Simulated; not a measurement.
# YZn: the cost of one run

Computed with an electronic-structure code (DFT r2SCAN, scalar-relativistic, plane waves, PAW, unless a step's input says otherwise).

1 further run of the same task is left out (set aside as unsound or not needed). Runs told in other sessions of the task aren't counted.

## (1) The starting structure

Symmetry: Pm-3m, No. 221, cubic system. Conventional cell: a = 3.705 Å, b = 3.705 Å, c = 3.705 Å, α = 90.00°, β = 90.00°, γ = 90.00°. Y (site symmetry m-3m) is surrounded by 8 Hg at 3.21 Å. Hg (site symmetry m-3m) has 8 Y at 3.21 Å in its first shell of neighbours.

As a file:

```xyz
2
Lattice="3.7046 0.0000 0.0000 0.0000 3.7046 0.0000 0.0000 0.0000 3.7046" Properties=species:S:1:pos:R:3 pbc="T T T"
Y     1.8523    1.8523    1.8523
Hg    0.0000    0.0000    0.0000
```

It is the result of an earlier relaxation at this level (volume 25.42 Å³/atom; gap on the mesh: none (metal)).

## (2) Swap Hg → Zn

The start of YZn: fractional positions of relaxed YHg, cell scaled by 0.978, a guess from tabulated radii.

## (3) Quick check of gap, pressure and forces (YZn)

Contents of input.yaml:

```yaml
crystal:
  lattice:
    - [3.6247077652, 0.0, 0.0]
    - [0.0, 3.6247077652, 0.0]
    - [0.0, 0.0, 3.6247077652]
  atoms:
    - { symbol: "Y", position: [0.5, 0.5, 0.5] }
    - { symbol: Zn, position: [0.0, 0.0, 0.0] }
basis:
  ecutwfc: 500
kpoints:
  mp_grid: { grid: [6, 6, 6] }
hamiltonian:
  xc: r2scan
scf:
  occupations: { method: gaussian, width: 0.1 }
output:
  forces: true
  stress: true
  eigenvalues: true
```

On the command line:

```bash
$ dft run input.yaml --threads 1 --pin off --max-ram 2560MiB --backend cpu --events-out ev --progress --plain --runs-dir out
```

Q: Estimate wall time and peak memory on 1 thread of Arm Neoverse V1, shared host.

About 3.8 s, with a peak of 0.38 GiB.
